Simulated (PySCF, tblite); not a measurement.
# C₃H₉GaO₂Si: geometry, infrared bands and NMR shifts

Wanted: the infrared bands and NMR shifts of C₃H₉GaO₂Si (`C=[C]([GaH2])OCO[SiH3]`), by calculation.

Programs: tblite 0.8.0 and PySCF 2.14.0, with density-fitted response routines of our own. Each step states its level of theory. These are calculated values for one molecule in the gas phase, unless marked as measured. Atoms count from 0, in the outputs and in this text.

**1. Starting geometry**

16 atoms, charge 0, multiplicity 1; geometry from: force field or distance geometry start.

Bonds of the start (Å): C0–C1 1.32, C1–Ga2 2.11, C1–O3 1.38, O3–C4 1.41, C4–O5 1.40, O5–Si6 1.72, C0–H7 1.10, C0–H8 1.09, Ga2–H9 1.67, Ga2–H10 1.54, C4–H11 1.12, C4–H12 1.11, Si6–H13 1.47, Si6–H14 1.47, Si6–H15 1.46.

**2. Geometry optimisation with GFN2-xTB**

Job settings and geometry (Å):

```
{"job": {"kind": "relax", "xc": "GFN2-xTB", "basis": "xTB"}, "charge": 0, "multiplicity": 1}
C     -1.770200    -1.969300     0.074800
C     -1.490600    -0.754100     0.510200
Ga    -2.987700     0.705200     0.196700
O     -0.271900    -0.552700     1.125600
C      0.730600     0.083100     0.374000
O      1.881600     0.188300     1.172100
Si     3.055200     0.977300     0.186900
H     -2.743600    -2.121900    -0.411600
H     -1.067200    -2.795100     0.193900
H     -2.806900     2.208400     0.891100
H     -4.119500    -0.124100     0.823000
H      1.031200    -0.512400    -0.521900
H      0.467700     1.116700     0.078000
H      3.615900     2.079300     0.979000
H      2.409100     1.519200    -1.017000
H      4.058800    -0.039100    -0.131200
```

On the command line:

```bash
> OMP_NUM_THREADS=1 python probes_run.py task.json out
```

This one command runs all jobs of the session in turn.

Log:

```text
step      E/eV     max force
  0    -598.69086    2.195
  1    -598.89575    1.659
  2    -599.13844    2.006
  3    -599.26126    1.222
  4    -599.42760    0.813
  5    -599.47274    0.697
  6    -599.52742    0.588
  7    -599.56569    0.540
  8    -599.59499    0.429
  9    -599.62037    0.376
 10    -599.64922    0.448
 11    -599.67268    0.467
 12    -599.69314    0.316
 13    -599.70971    0.353
 14    -599.72502    0.367
 15    -599.74285    0.356
 16    -599.75853    0.333
 17    -599.77371    0.326
 18    -599.79090    0.370
 19    -599.80873    0.435
 20    -599.82458    0.345
 21    -599.83438    0.226
 22    -599.83948    0.177
 23    -599.84455    0.234
 24    -599.85124    0.231
 25    -599.85832    0.249
 26    -599.86557    0.235
 27    -599.87406    0.241
 28    -599.88411    0.304
 29    -599.89474    0.300
 30    -599.90404    0.259
 31    -599.91104    0.177
 32    -599.91780    0.289
 33    -599.92434    0.326
 34    -599.93504    0.274
 35    -599.94700    0.236
 36    -599.95643    0.213
 37    -599.96209    0.221
 38    -599.97077    0.207
 39    -599.98007    0.230
 40    -599.99028    0.262
 41    -599.99818    0.301
 42    -600.00463    0.209
 43    -600.01048    0.172
 44    -600.01579    0.157
 45    -600.01914    0.176
 46    -600.02247    0.149
 47    -600.02526    0.107
 48    -600.02746    0.115
 49    -600.02930    0.123
 50    -600.03148    0.153
 51    -600.03485    0.171
 52    -600.03964    0.178
 53    -600.04466    0.149
 54    -600.04866    0.170
 55    -600.05162    0.140
 56    -600.05405    0.132
 57    -600.05703    0.134
 58    -600.06071    0.124
 59    -600.06281    0.110
 60    -600.06436    0.102
 61    -600.06539    0.078
 62    -600.06649    0.078
 63    -600.06777    0.099
 64    -600.06892    0.084
 65    -600.06992    0.082
 66    -600.07085    0.070
 67    -600.07164    0.065
 68    -600.07223    0.064
 69    -600.07280    0.080
 70    -600.07359    0.077
 71    -600.07464    0.096
 72    -600.07582    0.080
 73    -600.07703    0.083
 74    -600.07827    0.084
 75    -600.07981    0.101
 76    -600.08211    0.134
 77    -600.08578    0.172
 78    -600.09038    0.279
 79    -600.09598    0.280
 80    -600.09553    0.608
 81    -600.10512    0.381
 82    -600.11089    0.397
 83    -600.11900    0.159
 84    -600.12234    0.434
 85    -600.13097    0.354
 86    -600.13550    0.143
 87    -600.14161    0.155
 88    -600.14652    0.167
 89    -600.15937    0.248
 90    -600.17129    0.458
 91    -600.18219    0.520
 92    -600.19970    0.384
 93    -600.21971    0.499
 94    -600.22611    0.976
 95    -600.25638    0.424
 96    -600.28027    0.301
 97    -600.31520    0.309
 98    -600.34352    0.559
 99    -600.36266    0.536
100    -600.39029    0.409
101    -600.43210    0.438
102    -600.44099    1.073
103    -600.47346    0.498
104    -600.49995    0.476
105    -600.53161    0.553
106    -600.57199    0.392
107    -600.59406    0.439
108    -600.62205    0.386
109    -600.65387    0.393
110    -600.67420    0.394
111    -600.69640    0.327
112    -600.70471    0.290
113    -600.71452    0.247
114    -600.72064    0.200
115    -600.72699    0.143
116    -600.73617    0.255
117    -600.74124    0.264
118    -600.75258    0.214
119    -600.76284    0.300
120    -600.77627    0.353
121    -600.79198    0.332
122    -600.81027    0.378
123    -600.82479    0.429
124    -600.85156    0.565
125    -600.88488    0.902
126    -600.90569    0.694
127    -600.93654    0.435
128    -600.95667    0.570
129    -600.98117    0.459
130    -600.99655    0.323
131    -601.00692    0.325
132    -601.01922    0.343
133    -601.02808    0.273
134    -601.03278    0.187
135    -601.03756    0.179
136    -601.04787    0.237
137    -601.05235    0.212
138    -601.05971    0.179
139    -601.06428    0.179
140    -601.06834    0.144
141    -601.07054    0.086
142    -601.07159    0.061
143    -601.07212    0.058
144    -601.07266    0.059
145    -601.07336    0.066
146    -601.07414    0.074
147    -601.07472    0.052
148    -601.07509    0.046
149    -601.07537    0.043
150    -601.07565    0.036
151    -601.07592    0.039
152    -601.07621    0.040
153    -601.07651    0.049
154    -601.07681    0.043
155    -601.07711    0.036
156    -601.07744    0.039
157    -601.07789    0.049
158    -601.07847    0.059
159    -601.07915    0.060
160    -601.07990    0.061
161    -601.08078    0.074
162    -601.08190    0.075
163    -601.08316    0.079
164    -601.08442    0.118
165    -601.08573    0.131
166    -601.08709    0.105
167    -601.08826    0.070
168    -601.08906    0.047
169    -601.08960    0.061
170    -601.09008    0.067
171    -601.09077    0.074
172    -601.09179    0.066
173    -601.09360    0.045
174    -601.09412    0.052
175    -601.09439    0.031
176    -601.09451    0.039
177    -601.09464    0.026
178    -601.09481    0.019
179    -601.09495    0.024
180    -601.09515    0.037
181    -601.09532    0.036
182    -601.09545    0.029
183    -601.09553    0.018
184    -601.09558    0.017
185    -601.09562    0.016
186    -601.09566    0.016
187    -601.09569    0.013
188    -601.09571    0.008
```

Relaxation path: (not every step is listed)

```tsv
step	energy from step 0 (eV)	largest force (eV/Å)
0	0.0000	2.1953
1	-0.2049	1.6586
2	-0.4476	2.0057
3	-0.5704	1.2216
4	-0.7367	0.8127
5	-0.7819	0.6968
6	-0.8366	0.5881
7	-0.8748	0.5403
8	-0.9041	0.4295
25	-1.1675	0.2491
42	-1.3138	0.2091
59	-1.3719	0.1104
76	-1.3912	0.1335
93	-1.5288	0.4991
110	-1.9833	0.3945
127	-2.2457	0.4352
144	-2.3818	0.0594
161	-2.3899	0.0739
178	-2.4040	0.0192
183	-2.4047	0.0176
184	-2.4047	0.0166
185	-2.4048	0.0159
186	-2.4048	0.0160
187	-2.4048	0.0131
188	-2.4049	0.0081
```

Close pairs (by a distance rule), those that changed most:

```tsv
bond	before (Å)	after (Å)	change (Å)
Ga2–O5	4.993	2.161	-2.832
Ga2–H9	1.666	1.556	-0.109
C1–Ga2	2.114	2.021	-0.093
O5–Si6	1.724	1.669	-0.054
O3–C4	1.405	1.370	-0.035
C1–O3	1.380	1.415	+0.035
Ga2–H10	1.537	1.564	+0.027
C4–H11	1.117	1.095	-0.022
```

The next job starts from the end point, and lists it.

**3. Infrared spectrum with GFN2-xTB**

Job settings and geometry (Å):

```
{"job": {"kind": "ir", "xc": "GFN2-xTB", "basis": "xTB"}, "charge": 0, "multiplicity": 1}
C     -1.531390    -2.326489     0.622534
C     -1.052298    -1.132454     0.284479
Ga    -1.378281     0.731334     0.993443
O      0.038300    -1.105744    -0.616590
C      0.296091     0.171460    -1.040365
O      0.540892     1.042506     0.049288
Si     2.059557     1.135494     0.735934
H     -2.350217    -2.393135     1.320614
H     -1.141371    -3.246162     0.211528
H     -1.076554     1.072307     2.481593
H     -2.179073     1.781446     0.155878
H      1.167250     0.133117    -1.702996
H     -0.566593     0.595496    -1.585373
H      1.804187     2.169585     1.728039
H      2.904815     1.544633    -0.388500
H      2.457086    -0.164451     1.274050
```

Log:

```text
mode    cm-1     km/mol
  1      37.0      1.20
  2      75.3      0.38
  3     126.9      0.78
  4     134.4      5.02
  5     195.6     12.34
  6     246.8     10.21
  7     268.1      4.54
  8     299.7      5.21
  9     334.2     10.77
 10     371.9     12.85
 11     454.4     93.17
 12     483.5    108.47
 13     505.2    210.72
 14     579.4      5.87
 15     615.8     48.44
 16     658.8     29.20
 17     710.8    113.34
 18     717.4    348.67
 19     724.8    254.05
 20     732.9     21.99
 21     766.7    260.55
 22     800.6    266.52
 23     860.9     45.44
 24     874.1     57.26
 25     969.2    287.84
 26    1075.5     14.48
 27    1096.4    212.18
 28    1139.3     82.42
 29    1256.7      3.72
 30    1342.8     10.37
 31    1367.5      1.12
 32    1467.2      1.89
 33    1629.8    171.64
 34    1647.5    129.35
 35    1685.7    575.09
 36    2250.6    235.56
 37    2271.7    156.05
 38    2330.8    191.62
 39    2812.7     55.76
 40    2946.9     44.84
 41    3060.7     21.85
 42    3101.7     29.59
```

The strongest bands and the atoms that carry them (share of the mass-weighted mode):

```tsv
cm⁻¹	km/mol	atoms
717	348.7	H10 34 %, H9 30 %, O5 13 %
725	254.1	H13 49 %, H15 14 %, H14 13 %
767	260.6	H15 45 %, H14 40 %
801	266.5	H14 42 %, H15 28 %, H13 20 %
969	287.8	C4 45 %, O5 43 %
1096	212.2	O3 44 %, C4 34 %, C1 11 %
1686	575.1	H9 83 %, H10 13 %
2251	235.6	H14 95 %
```

**4. NMR shieldings: PBE0/pcSseg-1**

Same as in step 3 but for these lines:

```diff
@@ -1,2 +1,2 @@
-{"job": {"kind": "ir", "xc": "GFN2-xTB", "basis": "xTB"}, "charge": 0, "multiplicity": 1}
+{"job": {"kind": "nmr", "xc": "PBE0", "basis": "pcSseg-1"}, "charge": 0, "multiplicity": 1}
 C     -1.531390    -2.326489     0.622534
```

Method: GIAO PBE0/pcSseg-1 NMR shielding, non-relativistic, gas phase.

Log:

```text
coarse grid: 61976 points
cycle   1  E = -2483.4173190163  dE =  3.274e-01  |g| = 1.189e+00  |ddm| = 3.713e+00
cycle   2  E = -2483.2713312432  dE =  1.460e-01  |g| = 1.515e+00  |ddm| = 1.407e+00
cycle   3  E = -2483.5713874243  dE = -3.001e-01  |g| = 1.505e-01  |ddm| = 9.223e-01
cycle   4  E = -2483.5747838490  dE = -3.396e-03  |g| = 7.118e-02  |ddm| = 1.338e-01
cycle   5  E = -2483.5755267766  dE = -7.429e-04  |g| = 1.072e-02  |ddm| = 5.066e-02
cycle   6  E = -2483.5755449976  dE = -1.822e-05  |g| = 4.334e-03  |ddm| = 1.135e-02
cycle   7  E = -2483.5755484409  dE = -3.443e-06  |g| = 1.169e-03  |ddm| = 3.365e-03
final grid: 129608 points
cycle   8  E = -2483.5755801606  dE =  3.066e-07  |g| = 1.797e-03  |ddm| = 3.148e-03
cycle   9  E = -2483.5755788965  dE =  1.264e-06  |g| = 3.012e-03  |ddm| = 3.202e-03
cycle  10  E = -2483.5755808360  dE = -1.940e-06  |g| = 1.631e-04  |ddm| = 2.059e-03
cycle  11  E = -2483.5755808408  dE = -4.819e-09  |g| = 4.430e-05  |ddm| = 1.415e-04
cycle  12  E = -2483.5755808412  dE = -3.729e-10  |g| = 6.913e-06  |ddm| = 3.810e-05
converged SCF energy = -2483.5755808412

GIAO shielding tensors (ppm)
atom      isotropic    diamagn.    paramagn.     s11        s22        s33       span
  0 C       76.375     254.473    -178.098    -38.923    109.934    158.116    197.039
  1 C        5.804     262.562    -256.758   -101.114     30.156     88.370    189.484
  2 Ga    1439.899    2638.061   -1198.162   1311.844   1493.247   1514.605    202.761
  3 O      158.204     399.561    -241.357     63.129    148.556    262.926    199.798
  4 C       90.573     244.334    -153.761     64.451     97.743    109.525     45.074
  5 O      283.815     402.169    -118.354    209.660    309.799    331.985    122.325
  6 Si     369.994     880.235    -510.241    324.304    343.501    442.178    117.874
  7 H       26.861      30.111      -3.250     23.964     25.217     31.402      7.438
  8 H       25.995      30.660      -4.665     21.982     24.796     31.209      9.227
  9 H       26.442      29.310      -2.868     20.017     22.779     36.529     16.512
 10 H       26.454      28.787      -2.333     20.083     22.488     36.791     16.708
 11 H       26.636      30.713      -4.077     22.186     26.241     31.481      9.295
 12 H       26.120      30.037      -3.917     22.582     24.645     31.134      8.552
 13 H       26.684      29.425      -2.741     22.406     25.830     31.815      9.409
 14 H       26.819      29.276      -2.457     23.201     24.919     32.336      9.134
 15 H       26.627      29.824      -3.197     22.739     25.743     31.399      8.659
```

Run time: 66 s. Hardware: 1 thread of Arm Neoverse N1, shared host; peak memory 1 GiB.

The references, computed at this level on geometries of the same kind, shield at (ppm): 1H TMS 31.72, 13C TMS 186.9, 29Si TMS 349.2, 17O H2O 336.1. Their shielding less the atom's gives the shift. The references are single molecules in the gas phase, so shifts against H2O, NH3, PH3, H3PO4 or CFCl3 are not on the usual liquid scales and can be off by tens of ppm. Atoms listed in one row are averaged.

```tsv
atoms	environment	σ (ppm)	δ (ppm)
C1	alkene carbon bearing oxygen	5.8	181.1
C0	β carbon of an enol-ether or enamine type C=C	76.4	110.5
C4	sp3 carbon bearing two oxygens	90.6	96.4
H8	hydrogen on a β carbon of an enol-ether or enamine type C=C	26.00	5.72
H11, H12	hydrogen on an sp3 carbon bearing two oxygens	26.38	5.34
H9, H10		26.45	5.27
H13, H14, H15	hydrogen on a silicon bonded to O	26.71	5.01
H7	hydrogen on a β carbon of an enol-ether or enamine type C=C	26.86	4.86
Ga2		1440	–
O3	ether oxygen	158.2	177.9
O5		283.8	52.3
Si6	silicon bonded to O, 3 H	370.0	-20.8
```

Charges from the same density, by scheme (e):

```tsv
atoms	Mulliken	IAO	Hirshfeld	ESP fit
C0	-0.20	-0.36	-0.15	-0.59
C1	-0.25	-0.08	-0.07	-0.02
Ga2	0.62	0.42	0.32	0.63
O3	-0.45	-0.34	-0.13	-0.23
C4	0.32	0.13	0.08	0.05
O5	-0.74	-0.58	-0.16	-0.36
Si6	0.68	0.85	0.41	0.52
```

Mayer bond orders: C0–C1 1.99, C1–Ga2 0.66, C1–O3 0.87, O3–C4 1.00, C4–O5 0.83, O5–Si6 0.78.

**5. Summary of results**

| quantity | value |
| --- | --- |
| strongest single infrared mode (GFN2-xTB) | 1686 cm⁻¹, 575 km/mol |
| zero-point energy (GFN2-xTB) | 64.4 kcal/mol |
| 13C shifts against TMS (PBE0/pcSseg-1) | 181.1, 110.5, 96.4 ppm |
| 1H shifts against TMS (PBE0/pcSseg-1, means over atoms taken as alike) | 5.72, 5.34, 5.27, 5.01, 4.86 ppm |
| 17O shifts against H2O (PBE0/pcSseg-1) | 177.9, 52.3 ppm |
| 29Si shifts against TMS (PBE0/pcSseg-1) | -20.8 ppm |
| shieldings of Ga (PBE0/pcSseg-1) | Ga2 1439.9 ppm |

The optimisation took 188 steps and gained 2.405 eV; among the close pairs (by a distance rule), Ga2–O5 changed most, from 4.993 to 2.161 Å. All 42 modes are real, so the xTB geometry is a minimum. The strongest single mode, at 1686 cm⁻¹, moves mainly H9. Unscaled tight-binding wavenumbers are off by several per cent, some by more. Its intensities can rank the bands wrongly. C1 (alkene carbon bearing oxygen) lies farthest downfield among carbon, at 181.1 ppm; an sp2 carbon further deshielded by the attached heteroatom. Spin-orbit coupling is left out, which matters for shieldings and couplings at and beside the heavy atoms.
